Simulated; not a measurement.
# MgSe: a single-point run

Aim: a sound single-point run of MgSe. The structure is shown as the input types it. The cell is built on a prototype (CsCl type) and needn't be the phase found in nature.

Method: density functional or hybrid calculation with the settings of its input, plane waves (as first typed).

## 1. The starting structure

Symmetry: Pm-3m, No. 221, cubic system. Conventional cell: a = 3.430 Å, b = 3.430 Å, c = 3.430 Å, α = 90.00°, β = 90.00°, γ = 90.00°. Around Mg (site symmetry m-3m) lie 8 Se at 2.97 Å. Se (site symmetry m-3m) has 8 Mg at 2.97 Å as nearest neighbours.

Coordinates:

```
CELL_PARAMETERS angstrom
3.42987 0.00000 0.00000
0.00000 3.42987 0.00000
0.00000 0.00000 3.42987
ATOMIC_POSITIONS crystal
Mg 0.00000 0.00000 0.00000
Se 0.50000 0.50000 0.50000
```

## 2. Running it

The input, input.yaml:

```yaml
crystal:
  lattice:
    - [3.4298717637, 0.0, 0.0]
    - [0.0, 3.4298717637, 0.0]
    - [0.0, 0.0, 3.4298717637]
  atoms:
    - { symbol: Mg, position: [0.0, 0.0, 0.0] }
    - { symbol: Se, position: [0.5, 0.5, 0.5] }
kpoints:
  mp_grid: { grid: [6, 6, 6] }
hamiltonian:
  xc: b3pw
scf:
  occupations: { method: fermi_dirac, width: 0.02 }
  n_extra_bands: 4
output:
  forces: true
  stress: true
  eigenvalues: true
```

The run is started by

```bash
$ dft run input.yaml --threads 4 --pin off --max-ram 3686MiB --backend cpu --events-out ev --progress --plain --runs-dir out
```

**Question.** How will this run end, and is anything wrong with its input?

The run ended at the input check. The line that matters: «line 12 column 7: hamiltonian.xc: unknown variant `b3pw`, expected one of `lda`, `lda-pw`, `pw92`, `pbe`, `pbesol`, `rpbe`, `revpbe`, `blyp`, ...»

The suspect setting: hamiltonian.xc is b3pw. No functional of that name is defined in this program.

Fix: set hamiltonian.xc to pbesol. Any name on the list would pass the check; a listed functional of a like name need not be the same functional.

Timing: the run behind this (2 atoms in its input) lasted 0.04 s of wall time on 4 threads (processor not recorded). The program was a development build.
